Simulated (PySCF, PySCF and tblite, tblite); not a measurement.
# C₅H₇N₃S: a path driven as rotation about a bond, and NMR exchange, part 2 of 2

PySCF and tblite. Atoms count from 0. Earlier steps stand in the parts before.

### Step 8. Shieldings: BHandHLYP/pcSseg-1 in chloroform

Job settings and geometry (Å):

```
{"job": {"kind": "nmr", "xc": "BHandHLYP", "basis": "pcSseg-1", "solvent": "chloroform", "pop": false}, "charge": 0, "multiplicity": 1}
C      2.852132    -0.405883     0.335314
C      1.406963    -0.100340     0.459819
N      0.840023     0.666869    -0.369278
C     -0.492000     0.920574    -0.390320
S     -1.087382     2.486657    -0.831000
N     -2.654934     2.027752    -0.794498
C     -2.768879     0.758333    -0.507567
C     -1.571770     0.060724    -0.247351
N     -1.417631    -1.311907     0.086359
H      2.988031    -1.481630     0.229805
H      3.273470     0.102687    -0.526707
H      3.376297    -0.095244     1.238430
H      0.878228    -0.558901     1.300770
H     -3.756165     0.327966    -0.460107
H     -1.960889    -1.538822     0.913738
H     -1.750205    -1.903926    -0.669654
```

Standard output:

```text
coarse grid: 14584 points
cycle   1  E = -756.7674421789  dE =  2.000e+00  |g| = 4.517e-01  |ddm| = 3.968e+00
cycle   2  E = -756.7883726763  dE = -2.093e-02  |g| = 4.030e-01  |ddm| = 7.885e-01
cycle   3  E = -756.8204482280  dE = -3.208e-02  |g| = 9.237e-02  |ddm| = 3.754e-01
cycle   4  E = -756.8221094048  dE = -1.661e-03  |g| = 4.298e-02  |ddm| = 1.085e-01
cycle   5  E = -756.8225104518  dE = -4.010e-04  |g| = 1.088e-02  |ddm| = 4.378e-02
cycle   6  E = -756.8225383298  dE = -2.788e-05  |g| = 3.570e-03  |ddm| = 1.295e-02
cycle   7  E = -756.8225419987  dE = -3.669e-06  |g| = 1.247e-03  |ddm| = 4.162e-03
final grid: 138368 points
cycle   8  E = -756.8658911524  dE = -1.786e-05  |g| = 3.266e-03  |ddm| = 1.483e-02
cycle   9  E = -756.8658917988  dE = -6.464e-07  |g| = 2.890e-03  |ddm| = 5.048e-03
cycle  10  E = -756.8658936783  dE = -1.879e-06  |g| = 4.700e-04  |ddm| = 2.538e-03
cycle  11  E = -756.8658937264  dE = -4.812e-08  |g| = 1.873e-04  |ddm| = 5.674e-04
cycle  12  E = -756.8658937368  dE = -1.047e-08  |g| = 7.463e-05  |ddm| = 2.728e-04
cycle  13  E = -756.8658937384  dE = -1.527e-09  |g| = 2.046e-05  |ddm| = 9.023e-05
cycle  14  E = -756.8658937386  dE = -2.005e-10  |g| = 1.218e-05  |ddm| = 3.927e-05
converged SCF energy = -756.8658937386

GIAO shielding tensors (ppm)
atom      isotropic    diamagn.    paramagn.     s11        s22        s33       span
  0 C      158.485     248.380     -89.895    140.529    147.489    187.436     46.906
  1 C        8.357     256.616    -248.259    -74.110    -33.042    132.223    206.332
  2 N      -65.345     332.107    -397.452   -329.517    -82.343    215.826    545.342
  3 C       -0.936     253.273    -254.209    -76.658    -28.794    102.643    179.302
  4 S      142.873    1057.363    -914.490    -84.344    241.060    271.902    356.246
  5 N      -49.542     336.603    -386.146   -283.666   -112.725    247.764    531.431
  6 C       18.083     251.730    -233.647    -67.874     10.029    112.094    179.968
  7 C       55.133     249.055    -193.921      1.380     42.604    121.417    120.037
  8 N      243.552     317.047     -73.495    191.559    254.016    285.080     93.521
  9 H       29.388      28.459       0.929     26.156     27.609     34.399      8.243
 10 H       29.532      28.982       0.549     25.935     28.711     33.949      8.014
 11 H       29.342      27.352       1.990     26.647     26.983     34.396      7.749
 12 H       23.334      33.678     -10.344     19.985     22.056     27.962      7.977
 13 H       23.477      28.553      -5.076     20.418     24.327     25.687      5.268
 14 H       29.492      31.312      -1.819     22.810     25.458     40.210     17.400
 15 H       29.524      30.943      -1.419     22.906     25.196     40.470     17.564
```

It took 15 s on 1 thread of AMD EPYC 9R45, shared host; peak memory 0.97 GiB.

Key values: HOMO -7.61 eV, LUMO -0.31 eV; dipole 5.32 D.

### Step 9. Shieldings, end: BHandHLYP/pcSseg-1 in chloroform

Job settings and geometry (Å):

```
{"job": {"kind": "nmr", "xc": "BHandHLYP", "basis": "pcSseg-1", "solvent": "chloroform", "pop": false}, "charge": 0, "multiplicity": 1}
C      2.995564    -0.311089     0.397886
C      1.532974    -0.109963     0.554826
N      0.897036     0.619535    -0.256889
C     -0.442441     0.846319    -0.256853
S     -1.021284     2.426402    -0.712138
N     -2.590630     2.011547    -0.596118
C     -2.727302     0.749810    -0.286662
C     -1.540432     0.015247    -0.066635
N     -1.517110    -1.350600     0.149169
H      3.214959    -1.371891     0.278122
H      3.354858     0.235178    -0.468772
H      3.515236     0.034739     1.290888
H      1.071319    -0.608476     1.418699
H     -3.720636     0.344947    -0.188687
H     -0.685688    -1.731922     0.567692
H     -2.375872    -1.741870     0.499613
```

Standard output:

```text
coarse grid: 14584 points
cycle   1  E = -756.7670458640  dE =  2.044e+00  |g| = 4.432e-01  |ddm| = 3.988e+00
cycle   2  E = -756.7856370822  dE = -1.859e-02  |g| = 4.141e-01  |ddm| = 7.619e-01
cycle   3  E = -756.8196695683  dE = -3.403e-02  |g| = 8.890e-02  |ddm| = 3.784e-01
cycle   4  E = -756.8212745566  dE = -1.605e-03  |g| = 4.435e-02  |ddm| = 1.097e-01
cycle   5  E = -756.8217039774  dE = -4.294e-04  |g| = 1.144e-02  |ddm| = 4.415e-02
cycle   6  E = -756.8217365284  dE = -3.255e-05  |g| = 3.992e-03  |ddm| = 1.389e-02
cycle   7  E = -756.8217418032  dE = -5.275e-06  |g| = 1.570e-03  |ddm| = 5.070e-03
final grid: 138368 points
cycle   8  E = -756.8653784969  dE = -1.803e-05  |g| = 3.450e-03  |ddm| = 1.447e-02
cycle   9  E = -756.8653790533  dE = -5.564e-07  |g| = 3.198e-03  |ddm| = 5.048e-03
cycle  10  E = -756.8653813335  dE = -2.280e-06  |g| = 5.244e-04  |ddm| = 2.629e-03
cycle  11  E = -756.8653813978  dE = -6.431e-08  |g| = 1.780e-04  |ddm| = 5.886e-04
cycle  12  E = -756.8653814098  dE = -1.202e-08  |g| = 6.993e-05  |ddm| = 2.988e-04
cycle  13  E = -756.8653814115  dE = -1.694e-09  |g| = 2.460e-05  |ddm| = 1.047e-04
cycle  14  E = -756.8653814119  dE = -3.572e-10  |g| = 1.550e-05  |ddm| = 5.634e-05
converged SCF energy = -756.8653814119

GIAO shielding tensors (ppm)
atom      isotropic    diamagn.    paramagn.     s11        s22        s33       span
  0 C      158.084     248.206     -90.123    140.917    145.511    187.823     46.906
  1 C       16.933     257.968    -241.035    -72.610     -9.125    132.533    205.143
  2 N      -84.345     332.394    -416.739   -382.562    -98.745    228.273    610.835
  3 C       23.760     253.271    -229.512    -28.283     -0.491    100.052    128.335
  4 S      136.904    1057.328    -920.424   -117.061    217.944    309.828    426.889
  5 N      -66.279     336.340    -402.619   -303.612   -140.335    245.111    548.723
  6 C       27.134     250.892    -223.758    -54.412     25.976    109.838    164.249
  7 C       50.970     251.326    -200.356     -3.180     23.107    132.982    136.162
  8 N      215.838     321.072    -105.234    167.284    198.620    281.610    114.326
  9 H       29.431      28.501       0.930     26.285     27.650     34.359      8.073
 10 H       29.552      29.113       0.439     26.004     28.679     33.972      7.968
 11 H       29.416      27.385       2.031     26.745     27.047     34.457      7.712
 12 H       23.778      34.241     -10.463     20.613     22.788     27.935      7.322
 13 H       23.774      28.479      -4.705     20.423     24.673     26.225      5.802
 14 H       28.100      35.222      -7.122     18.329     29.080     36.891     18.562
 15 H       27.891      31.106      -3.216     20.371     26.297     37.003     16.631
```

Wall time 15 s (1 thread of AMD EPYC 9R45, shared host); peak memory 0.97 GiB.

Key values: HOMO -6.78 eV, LUMO -0.30 eV; dipole 6.60 D.

### Step 10. Single-point energy, saddle of leg 1: BHandHLYP/pcSseg-1 in chloroform

Job settings and geometry (Å):

```
{"job": {"kind": "sp", "xc": "BHandHLYP", "basis": "pcSseg-1", "solvent": "chloroform", "pop": false}, "charge": 0, "multiplicity": 1}
C      2.909523    -0.386972     0.342517
C      1.485641    -0.018306     0.529521
N      0.834999     0.533845    -0.398847
C     -0.487457     0.847143    -0.374868
S     -1.040514     2.454543    -0.704773
N     -2.621105     2.036944    -0.673636
C     -2.767872     0.757092    -0.470659
C     -1.589561     0.007906    -0.279375
N     -1.582069    -1.392607    -0.066969
H      3.041704    -1.454983     0.512665
H      3.236014    -0.131844    -0.661109
H      3.522837     0.139954     1.072366
H      1.054123    -0.233869     1.515757
H     -3.758417     0.340006    -0.436428
H     -1.009555    -1.865196    -0.759079
H     -1.228290    -1.633657     0.852917
```

Standard output:

```text
coarse grid: 14584 points
cycle   1  E = -756.7631535184  dE =  2.006e+00  |g| = 4.619e-01  |ddm| = 3.951e+00
cycle   2  E = -756.7815656568  dE = -1.841e-02  |g| = 4.285e-01  |ddm| = 8.044e-01
cycle   3  E = -756.8188096705  dE = -3.724e-02  |g| = 9.200e-02  |ddm| = 4.077e-01
cycle   4  E = -756.8204566121  dE = -1.647e-03  |g| = 4.671e-02  |ddm| = 1.130e-01
cycle   5  E = -756.8209331852  dE = -4.766e-04  |g| = 1.145e-02  |ddm| = 4.699e-02
cycle   6  E = -756.8209647979  dE = -3.161e-05  |g| = 3.713e-03  |ddm| = 1.356e-02
cycle   7  E = -756.8209690660  dE = -4.268e-06  |g| = 1.345e-03  |ddm| = 4.546e-03
final grid: 138368 points
cycle   8  E = -756.8643959234  dE = -1.890e-05  |g| = 3.426e-03  |ddm| = 1.636e-02
cycle   9  E = -756.8643965038  dE = -5.805e-07  |g| = 3.118e-03  |ddm| = 5.648e-03
cycle  10  E = -756.8643986389  dE = -2.135e-06  |g| = 4.851e-04  |ddm| = 2.648e-03
cycle  11  E = -756.8643986895  dE = -5.058e-08  |g| = 1.896e-04  |ddm| = 5.775e-04
cycle  12  E = -756.8643987001  dE = -1.055e-08  |g| = 7.469e-05  |ddm| = 2.698e-04
cycle  13  E = -756.8643987015  dE = -1.466e-09  |g| = 2.079e-05  |ddm| = 8.650e-05
cycle  14  E = -756.8643987017  dE = -1.912e-10  |g| = 1.241e-05  |ddm| = 3.738e-05
converged SCF energy = -756.8643987017
```

Run time: 7.8 s. Hardware: 1 thread of AMD EPYC 9R45, shared host; peak memory 0.71 GiB.

Key values: HOMO -7.62 eV, LUMO -0.21 eV; dipole 6.69 D.

### Step 11. The path in numbers

Job settings and geometry (Å):

```
{"job": {"smiles": "C/C=N/c1sncc1N", "charge": 0, "mult": 1, "motion": "rotation", "what": "aryl amine", "atoms": [7, 8], "drives": [{"terms": [["t", [6, 7, 8, 14], 0.25], ["t", [6, 7, 8, 15], 0.25], ["t", [3, 7, 8, 14], 0.25], ["t", [3, 7, 8, 15], 0.25]], "by": 180, "n": 12}], "flip": [7, 8], "study": "path", "level": {"kind": "nmr", "xc": "BHandHLYP", "basis": "pcSseg-1", "solvent": "chloroform"}, "fields": [80, 200, 700], "first": 0, "seed": 231, "kind": "path"}, "charge": 0, "multiplicity": 1}
C      2.941075    -0.319214     0.567771
C      1.478173    -0.080062     0.652724
N      0.903533     0.671897    -0.188257
C     -0.434926     0.891233    -0.242134
S     -1.042041     2.438226    -0.757511
N     -2.601600     1.971438    -0.701132
C     -2.712571     0.716034    -0.357458
C     -1.512720     0.030028    -0.069220
N     -1.444069    -1.291531     0.347188
H      3.141630    -1.386692     0.477779
H      3.356757     0.204361    -0.287965
H      3.424427     0.029751     1.479723
H      0.954089    -0.560870     1.487392
H     -3.695573     0.281316    -0.288692
H     -2.215778    -1.857016     0.021990
H     -0.548004    -1.729957     0.180797
```

Standard output:

```text
stationary points (kcal/mol above the start)
  n  kind          group   xTB      DFT    lowest mode
  0  minimum      C1       0.00     0.00      93.1
  1  saddle       C1       6.64     2.43    -287.8
  2  saddle       C1       5.71     1.52    -247.7
  3  minimum      C1       1.86     1.83      70.6

GFN2-xTB energies: T/K, barrier G, reaction G (kcal/mol), k forward, k back (1/s)
 150.00     5.23     1.37   8.25e+04   8.15e+06
 200.00     5.24     1.33   9.21e+06   2.65e+08
 250.00     5.27     1.29   1.62e+08   2.19e+09
 298.15     5.32     1.25   1.05e+09   8.64e+09
 350.00     5.38     1.20   4.42e+09   2.49e+10
 400.00     5.46     1.15   1.25e+10   5.32e+10
 500.00     5.66     1.05   5.35e+10   1.54e+11

BHandHLYP/pcSseg-1 + D3(BJ), IEF-PCM chloroform energies: T/K, barrier G, reaction G (kcal/mol), k forward, k back (1/s)
 150.00     1.04     1.34   1.06e+11   9.37e+12
 200.00     1.05     1.30   3.52e+11   9.33e+12
 250.00     1.08     1.26   7.51e+11   9.54e+12
 298.15     1.13     1.22   1.24e+12   9.75e+12
 350.00     1.19     1.17   1.84e+12   9.92e+12
 400.00     1.27     1.12   2.45e+12      1e+13
 500.00     1.48     1.02   3.66e+12   1.02e+13
```

Barriers by level (kcal/mol; entropies in cal/(mol K)). Zero-point and thermal terms come from xTB in every row. ΔG‡ leaves symmetry out; the rate counts one path and all 2 saddles; effective ΔG‡, where given, is the barrier that would give that rate by Eyring's equation alone:

```csv
level,ΔE‡,with zero-point,ΔH‡,ΔS‡,ΔG‡ (298 K),ΔE of reaction,k at 298 K (1/s),effective ΔG‡
GFN2-xTB,5.71,5.25,5.04,-0.9,5.32,1.86,1e+09,5.15
"BHandHLYP/pcSseg-1 + D3(BJ), IEF-PCM chloroform",1.52,1.06,0.85,-0.9,1.13,1.83,–,–
```

Where the barrier is not positive, the rates in the log have no meaning.

### Step 12. What came out

What follows sums up all 2 parts.

| quantity | value |
| --- | --- |
| barrier (GFN2-xTB) | ΔE‡ 5.7 kcal/mol |
| xTB's saddle at BHandHLYP/pcSseg-1 + D3(BJ), IEF-PCM chloroform | 1.5 kcal/mol from the start, 1.1 with zero-point energy |

What this shows: On the xTB geometries BHandHLYP/pcSseg-1 + D3(BJ), IEF-PCM chloroform finds no proper saddle: the saddle lies below the end, so these points are not stationary on its surface. No rate or coalescence follows from it.
